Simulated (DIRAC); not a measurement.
**HF/aug-cc-pVDZ (ECP-SF, core potential, basis special set) run of AtZr+**

We compute a point of an energy scan of AtZr+. 

The results are computed with DIRAC 26.1 (patched).

## 1. The molecule

AtZr+ has 2 atoms, charge +1, and is taken as a singlet.

Bond lengths: Zr1–At2 2.785 Å.

## 2. A point of an energy scan at HF/aug-cc-pVDZ (ECP-SF, core potential, basis special set)

Contents of AtZr.mol:

```
DIRAC
AtZr
basis from the library
C   2  1           A
       40.    1
Zr        0.00000000      0.00000000      0.00000000
LARGE BASIS aug-cc-pVDZ-PP
ECPLIB ECPDS28MDFSF
       85.    1
At        0.00000000      0.00000000      2.78535000
LARGE BASIS aug-cc-pVDZ-PP
ECPLIB ECPDS60MDFSF
FINISH
```

Contents of job.inp:

```
# Kramers-restricted calculation
**DIRAC
.WAVE FUNCTION
**HAMILTONIAN
.ECP
**WAVE FUNCTION
.SCF
*END OF
```

Command:

```console
$ pam --inp=job.inp --mol=AtZr.mol --noarch --mw=122 --aw=276
```

The log of the run:

```text
*************************************************************************
    ********************* DIRAC: No title specified !!! *********************
    *************************************************************************

 Jobs in this run:
   * Wave function

    **************************************************************************
    ************************** General DIRAC set-up **************************
    **************************************************************************

   CODATA Recommended Values of the Fundamental Physical Constants: 2022
 * The speed of light :        137.035999177
 * Running in two-component mode
 * Direct evaluation of the following two-electron integrals:
   - LL-integrals
 * Spherical transformation embedded in MO-transformation
   for large components
 * Transformation to scalar RKB basis embedded in
   MO-transformation for small components
 * Thresholds for linear dependence:
   Large components:   1.00D-06
   Small components:   1.00D-08
 * General print level   :   0

    *************************************************************************
    ****************** Output from HERMIT input processing ******************
    *************************************************************************

   ***************************************************************************
   ****************** Output from MOLECULE input processing ******************
   ***************************************************************************

  Title Cards
  -----------

  AtZr
  basis from the library

  Coordinates are entered in Angstroms and converted to atomic units.
          - Conversion factor : 1 bohr = 0.52917721 A

  * This atomic center has RECP with  28 core electrons.
    The charge value is changed as  12.000
  * This atomic center has RECP with  60 core electrons.
    The charge value is changed as  25.000

[... 86 lines left out ...]
  Nuclear contribution to electric dipole moment :    0.000000000000    0.000000000000   -4.778003846458 a.u.;  origin (0,0,0)
[... 99 lines left out ...]
 - Dipole (and multipole) origin (a.u.) :   0.000000000000000   0.000000000000000   0.000000000000000
[... 36 lines left out ...]
 ***** SCF CONVERGENCE CRITERIA *****
 * Convergence on norm of error vector (gradient).
   Desired convergence:1.000D-07
[... 2 lines left out ...]
 ***** CONVERGENCE CONTROL *****
[... 6 lines left out ...]
   Weight of old matrix    : 0.250
[... 16 lines left out ...]
                      Nuclear contribution to dipole moments
[... 67 lines left out ...]
* Convergence on norm of error vector (gradient).
  Desired convergence:1.000D-07
[... 2 lines left out ...]
* ERGVAL - convergence in total energy
[... 1 line left out ...]
* EVCVAL - convergence in error vector (gradient)
[... 14 lines left out ...]
                                   TOTAL ENERGY
[... 6 lines left out ...]
   Other contributions to the total energy
[... 3 lines left out ...]
   Total energy                             :    -307.46914994821520
[... 18 lines left out ...]
* Block   2 in E1 :  Omega =  3/2
  * Closed shell, f = 1.0000
 -5.23488747435200  ( 2)    -1.96063513070462  ( 2)    -1.95433940669699  ( 2)    -1.78186923582004  ( 2)    -0.51344840492760  ( 2)
  * Virtual eigenvalues, f = 0.0000
 -0.17186332101647  ( 2)    -0.15975500147755  ( 2)    -0.11621209286557  ( 2)    -0.05186073407957  ( 2)    -0.04589442972898  ( 2)
 -0.04361562542463  ( 2)     0.02665623618287  ( 2)     0.04338585717676  ( 2)     0.05210165159220  ( 2)     0.07656051440673  ( 2)
  0.10887165781758  ( 2)     0.18155030107636  ( 2)     0.22686083311981  ( 2)     0.27408792435355  ( 2)     0.48142158940149  ( 2)
  0.53756508020980  ( 2)     0.62317756832057  ( 2)     0.72768248659920  ( 2)     0.75327469848126  ( 2)     0.76371631519386  ( 2)
  0.84677652269313  ( 2)     0.93680287944854  ( 2)

* Block   3 in E1 :  Omega =  5/2
  * Closed shell, f = 1.0000
 -1.95433940669699  ( 2)
  * Virtual eigenvalues, f = 0.0000
 -0.17186332101647  ( 2)    -0.04589442972898  ( 2)     0.04338585717676  ( 2)     0.10887165781758  ( 2)     0.15909944260543  ( 2)
  0.22686083311981  ( 2)     0.48142158940149  ( 2)     0.76371631519386  ( 2)     0.82502780384986  ( 2)     0.84677652269313  ( 2)

* Block   4 in E1 :  Omega =  7/2
  * Virtual eigenvalues, f = 0.0000
  0.15909944260543  ( 2)     0.82502780384985  ( 2)

* Occupation in fermion symmetry E1
  * Inactive orbitals
      1/2  1/2  3/2  1/2  1/2  1/2  1/2  3/2  3/2  5/2  1/2  3/2  1/2  1/2  1/2  3/2  1/2  1/2
  * Virtual orbitals
      1/2  3/2  5/2  1/2  3/2  1/2  3/2  1/2  1/2  1/2  3/2  3/2  5/2  1/2  3/2  1/2  1/2  1/2
      1/2  3/2  1/2  3/2  5/2  3/2  1/2  1/2  1/2  3/2  3/2  5/2  1/2  7/2  5/2  1/2  3/2  1/2
      3/2  5/2  1/2  3/2  1/2  1/2  5/2  3/2  3/2  1/2  1/2  1/2  3/2  1/2  3/2  1/2  3/2  1/2
      5/2  3/2  1/2  7/2  5/2  1/2  5/2  3/2  1/2  3/2  1/2  1/2  1/2  1/2

* Occupation of subblocks
                       E1 :   1/2  3/2  5/2  7/2
  closed shells (f=1.0000):   12    5    1    0
 virtual shells (f=0.0000):   34   22   10    2
tot.num. of pos.erg shells:   46   27   11    2

* HOMO - LUMO gap:

    E(LUMO) :    -0.19585035 au (symmetry E1 )
  - E(HOMO) :    -0.48350091 au (symmetry E1 )
  ------------------------------------------
    gap     :     0.28765056 au

 * Closing HDF5 checkpoint file
    - Checkpoint file contains all required data, can be used for restarts
    - Checkpoint file closed

*****************************************************
********** E N D   of   D I R A C  output  **********
*****************************************************

>>>> Total WALL time used in DIRAC: 6s
```

It took 5.7 s on 1 thread of Arm Neoverse V2, shared host; peak memory 0.071 GiB.

## 3. Results

Level: HF/aug-cc-pVDZ (ECP-SF, core potential, basis special set).

| quantity | value |
| --- | --- |
| total energy | -307.46915 Eh |
| HOMO energy | -13.16 eV |
| LUMO energy | -5.33 eV |
| HOMO–LUMO gap | 7.83 eV |
